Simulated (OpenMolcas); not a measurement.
# Re²⁺ among point charges: CASSCF and CASPT2 levels and susceptibility, part 2 of 2

Aim: the splitting of the states of Re²⁺ in the field of 3 point charges, its lowest levels with spin-orbit coupling and its magnetic susceptibility.

OpenMolcas 26.06; ANO-RCC-VDZP, DKH2, active space 5 electrons in 5 orbitals (5d), orbitals: per spin and parity. Surroundings: 3 point charges of -3 e arranged as a planar triangle (D3h), 2 Å from the ion.

### 7 CASPT2: IPEA 0.25, imaginary shift 0.1 (closed shells correlated: 4f 5s 5p)

Contents of a.inp:

```
>>> COPY JOB001 $Project.JobIph
&CASPT2
Multistate=1 1
Frozen=23
IPEA=0.25
Imaginary=0.1
MaxIter=60
WThr=0.0 0.3 0.05
PrWF=0.5
NoMix
>>> COPY JOB002 $Project.JobIph
&CASPT2
Multistate=24 1 2 3 4 5 6 7 8 9 10 11 12 13 14 15 16 17 18 19 20 21 22
23 24
NoMult
Frozen=23
IPEA=0.25
Imaginary=0.1
MaxIter=60
WThr=0.0 0.3 0.05
PrWF=0.5
NoMix
>>> COPY JOB003 $Project.JobIph
&CASPT2
Multistate=75 1 2 3 4 5 6 7 8 9 10 11 12 13 14 15 16 17 18 19 20 21 22
23 24 25 26 27 28 29 30 31 32 33 34 35 36 37 38 39 40 41 42 43 44 45 46
47 48 49 50 51 52 53 54 55 56 57 58 59 60 61 62 63 64 65 66 67 68 69 70
71 72 73 74 75
NoMult
Frozen=23
IPEA=0.25
Imaginary=0.1
MaxIter=60
WThr=0.0 0.3 0.05
PrWF=0.5
NoMix
```

Log:

```text
Orbital specifications:
      -----------------------

      Symmetry species                           1
                                                 a
      Frozen orbitals                           23
      Inactive orbitals                         11
      Active orbitals                            5
      Secondary orbitals                        29
      Deleted orbitals                           0
      Number of basis functions                 68
Type of calculation                        SS-CASPT2
      Fock operator                              state-specific
      IPEA shift                                 0.25
      Real shift                                 0.00
      Imaginary shift                            0.10
      The input orbitals will be transformed to quasi-canonical
Reference energy:      -16680.8330242945
      E2 (Non-variational):      -0.7899508125
      Shift correction:          -0.0001754661
      E2 (Variational):          -0.7901262785
      Total energy:          -16681.6231505731
      Residual norm:              0.0000000618
      Reference weight:           0.91738
      Contributions to the CASPT2 correlation energy
      Active & Virtual Only:         -0.0336050577
      One Inactive Excited:          -0.1632688171
      Two Inactive Excited:          -0.5930769377
::    CASPT2 Root  1     Total energy: -16681.62315057
Orbital specifications:
      -----------------------

      Symmetry species                           1
                                                 a
      Frozen orbitals                           23
      Inactive orbitals                         11
      Active orbitals                            5
      Secondary orbitals                        29
      Deleted orbitals                           0
      Number of basis functions                 68
Type of calculation                        SS-CASPT2
      Fock operator                              state-specific
      IPEA shift                                 0.25
      Real shift                                 0.00
      Imaginary shift                            0.10
      The input orbitals will be transformed to quasi-canonical
Reference energy:      -16680.9215546190
      E2 (Non-variational):      -0.8154085455
      Shift correction:          -0.0004543488
      E2 (Variational):          -0.8158628943
      Total energy:          -16681.7374175133
      Residual norm:              0.0000003775
      Reference weight:           0.89663
      Contributions to the CASPT2 correlation energy
      Active & Virtual Only:         -0.0613478577
      One Inactive Excited:          -0.1531627613
      Two Inactive Excited:          -0.6008979266
Reference energy:      -16680.9215546171
      E2 (Non-variational):      -0.8150108240
      Shift correction:          -0.0004497811
      E2 (Variational):          -0.8154606051
      Total energy:          -16681.7370152222
      Residual norm:              0.0000003855
      Reference weight:           0.89703
      Contributions to the CASPT2 correlation energy
      Active & Virtual Only:         -0.0610531108
      One Inactive Excited:          -0.1530844631
      Two Inactive Excited:          -0.6008732502
::    CASPT2 Root  1     Total energy: -16681.73741751
::    CASPT2 Root  2     Total energy: -16681.73701522
::    CASPT2 Root  3     Total energy: -16681.65797424
::    CASPT2 Root  4     Total energy: -16681.65795964
::    CASPT2 Root  5     Total energy: -16681.61920007
::    CASPT2 Root  6     Total energy: -16681.61648352
::    CASPT2 Root  7     Total energy: -16681.61672017
::    CASPT2 Root  8     Total energy: -16681.61668762
::    CASPT2 Root  9     Total energy: -16681.56642516
::    CASPT2 Root 10     Total energy: -16681.54901422
::    CASPT2 Root 11     Total energy: -16681.54912577
::    CASPT2 Root 12     Total energy: -16681.52419351
::    CASPT2 Root 13     Total energy: -16681.53398839
::    CASPT2 Root 14     Total energy: -16681.52425550
::    CASPT2 Root 15     Total energy: -16681.52422903
::    CASPT2 Root 16     Total energy: -16681.48029847
::    CASPT2 Root 17     Total energy: -16681.41750279
::    CASPT2 Root 18     Total energy: -16681.41744750
::    CASPT2 Root 19     Total energy: -16681.40287794
::    CASPT2 Root 20     Total energy: -16681.40074931
::    CASPT2 Root 21     Total energy: -16681.38021908
::    CASPT2 Root 22     Total energy: -16681.38026589
::    CASPT2 Root 23     Total energy: -16681.26390325
::    CASPT2 Root 24     Total energy: -16681.26380255
Orbital specifications:
      -----------------------

      Symmetry species                           1
                                                 a
      Frozen orbitals                           23
      Inactive orbitals                         11
      Active orbitals                            5
      Secondary orbitals                        29
      Deleted orbitals                           0
      Number of basis functions                 68
Type of calculation                        SS-CASPT2
      Fock operator                              state-specific
      IPEA shift                                 0.25
      Real shift                                 0.00
      Imaginary shift                            0.10
      The input orbitals will be transformed to quasi-canonical
Reference energy:      -16680.9064224391
      E2 (Non-variational):      -0.8172801537
      Shift correction:          -0.0004009049
      E2 (Variational):          -0.8176810585
      Total energy:          -16681.7241034976
      Residual norm:              0.0000000555
      Reference weight:           0.89831
      Contributions to the CASPT2 correlation energy
      Active & Virtual Only:         -0.0652048654
      One Inactive Excited:          -0.1495887080
      Two Inactive Excited:          -0.6024865803
Reference energy:      -16680.9064224381
      E2 (Non-variational):      -0.8172743205
      Shift correction:          -0.0004010314
      E2 (Variational):          -0.8176753519
      Total energy:          -16681.7240977900
      Residual norm:              0.0000000654
      Reference weight:           0.89831
      Contributions to the CASPT2 correlation energy
      Active & Virtual Only:         -0.0652041963
      One Inactive Excited:          -0.1495834754
      Two Inactive Excited:          -0.6024866488
::    CASPT2 Root  1     Total energy: -16681.72410350
::    CASPT2 Root  2     Total energy: -16681.72409779
::    CASPT2 Root  3     Total energy: -16681.68399730
::    CASPT2 Root  4     Total energy: -16681.68399157
::    CASPT2 Root  5     Total energy: -16681.68319304
::    CASPT2 Root  6     Total energy: -16681.68301580
::    CASPT2 Root  7     Total energy: -16681.67969657
::    CASPT2 Root  8     Total energy: -16681.67148829
::    CASPT2 Root  9     Total energy: -16681.63271168
::    CASPT2 Root 10     Total energy: -16681.64118095
::    CASPT2 Root 11     Total energy: -16681.64115523
::    CASPT2 Root 12     Total energy: -16681.61078950
::    CASPT2 Root 13     Total energy: -16681.60804534
::    CASPT2 Root 14     Total energy: -16681.60895685
::    CASPT2 Root 15     Total energy: -16681.60892818
::    CASPT2 Root 16     Total energy: -16681.60536777
::    CASPT2 Root 17     Total energy: -16681.60537224
::    CASPT2 Root 18     Total energy: -16681.59269299
::    CASPT2 Root 19     Total energy: -16681.59266650
::    CASPT2 Root 20     Total energy: -16681.57072761
::    CASPT2 Root 21     Total energy: -16681.57061093
::    CASPT2 Root 22     Total energy: -16681.58398775
::    CASPT2 Root 23     Total energy: -16681.57882833
::    CASPT2 Root 24     Total energy: -16681.56147211
::    CASPT2 Root 25     Total energy: -16681.56146028
::    CASPT2 Root 26     Total energy: -16681.55378526
::    CASPT2 Root 27     Total energy: -16681.55376723
::    CASPT2 Root 28     Total energy: -16681.52009665
::    CASPT2 Root 29     Total energy: -16681.52021198
::    CASPT2 Root 30     Total energy: -16681.50307710
```

This run: 52 s of run time, 1 thread, shared host.

SS-CASPT2: lowest energy less the reference's lowest, -0.8157 hartree; reference weights 0.885 to 0.917.

States without spin-orbit coupling:

```
  state  degeneracy  E (cm-1)  free-ion L (%)
     4E           2         0          D (76)
     2E           2      2879          F (43)
     2E           2     11681          F (48)
doublet           2     11876          D (41)
doublet           1     12624          D (49)
doublet           1     14426          F (50)
     4E           2     17393          P (42)
doublet           2     21080          F (37)
doublet           1     22936          F (42)
    6A1           1     25035         S (100)
quartet           1     25902          G (64)
quartet           2     26449          D (58)
    4A1           1     26498          G (63)
    2A2           1     27747          F (99)
doublet           2     28153          H (55)
    2A1           1     28350         F (100)
doublet           2     28937          D (80)
     2E           2     31722          F (56)
doublet           1     33630          F (40)
doublet           1     34762          H (61)
doublet           1     36540          H (39)
doublet           1     36566          G (48)
quartet           1     37484          D (86)
doublet           2     38573          F (41)
```

With spin-orbit coupling:

| E (cm-1) | Degeneracy | 2S+1 | g |
| --- | --- | --- | --- |
| 0 | 2 | 4 | 0.13 0.13 2.18 |
| 1200 | 2 | 4 | 0.00 0.00 1.92 |
| 3880 | 2 | 4 | 0.03 0.03 5.48 |
| 5980 | 2 | 2 | 0.00 0.00 3.51 |
| 6150 | 2 | 4 | 0.02 0.02 9.45 |
| 7830 | 2 | 2 | 0.08 0.55 0.55 |
| 12950 | 2 | 2 | 0.04 0.04 5.41 |
| 14040 | 2 | 2 | 1.77 1.77 1.99 |
| 15300 | 2 | 2 | 0.04 0.04 5.57 |
| 15320 | 2 | 2 | 0.00 0.00 1.77 |
| 17200 | 2 | 2 | 1.80 1.80 2.60 |
| 17370 | 2 | 2 | 0.00 0.00 9.27 |
| 20290 | 2 | 4 | 0.49 1.43 1.43 |
| 20750 | 2 | 4 | 0.00 0.00 3.51 |
| 21720 | 2 | 4 | 1.58 1.58 2.68 |
| 21720 | 2 | 4 | 0.01 0.01 7.63 |
| 23670 | 2 | 2 | 0.00 0.00 1.62 |
| 24520 | 2 | 2 | 1.93 1.93 2.36 |
| 27000 | 2 | 2 | 0.01 0.01 5.92 |
| 27790 | 2 | 6 | 1.34 3.31 3.31 |
| 28160 | 2 | 6 | 0.00 0.00 5.30 |
| 28160 | 2 | 4 | 2.44 2.44 5.00 |
| 28510 | 2 | 4 | 1.15 2.20 2.20 |
| 28510 | 2 | 4 | 1.56 1.56 2.39 |

Powder χT (cm³ K/mol): 0.15 at 2 K, 0.15 at 5 K, 0.16 at 10 K, 0.16 at 20 K, 0.19 at 50 K, 0.23 at 100 K, 0.27 at 150 K, 0.31 at 200 K, 0.34 at 250 K, 0.38 at 300 K.

### 8 The methods side by side

A. CASSCF
B. SS-CASPT2, IPEA 0.25, imaginary shift 0.1 (closed shells correlated: 4f 5s 5p)

```
method  ground state  first state of that spin (cm-1)  first gap with spin-orbit (cm-1)  χT at 300 K
     A            4E                         4E 17400                            1293.6         0.38
     B            4E                         4E 17390                            1196.6         0.38
```

### 9 Summary of results

What follows sums up all 2 parts.

| quantity | value |
| --- | --- |
| method | SS-CASPT2, IPEA 0.25, imaginary shift 0.1 (closed shells correlated: 4f 5s 5p) |
| spin-free ground state | 4E, 2-fold in its orbital part |
| first state of the same spin within the active space | 4E at 17400 cm⁻¹ |
| lowest level | 2-fold, g = 0.13, 0.13, 2.18 |
| next level | 1196.6 cm⁻¹ |
| χT at 300 K | 0.38 cm³ K/mol |
| effective moment at 300 K | 1.75 μB |

Cost by method:

```
                                                 method  time of its own steps  time with the reference
                                              A. CASSCF                   44 s                     44 s
B. SS-CASPT2, IPEA 0.25, imaginary shift 0.1, +4f 5s 5p                   52 s                     96 s
```

Times are of one thread on a shared host.

**Reading.** The spin-free ground state (4E) comes to 76 % from free-ion D terms and has less than the highest spin computed. χT at 300 K is 0.38, against 1.88 cm³ K/mol for the spin alone, so spin-orbit coupling lowers it. CASPT2 does not keep the components of a term degenerate, and the means are used. The field of point charges can differ much from that of real complexes. With metal d orbitals alone active, the gaps between spin states are rough; where two lie within a few thousand cm-1, their order is open. This is an electrostatic model: the charges have no orbitals.

Of two timed runs behind this, the shorter took 44 s of wall time and the longer 52 s, on one thread (processor not recorded).
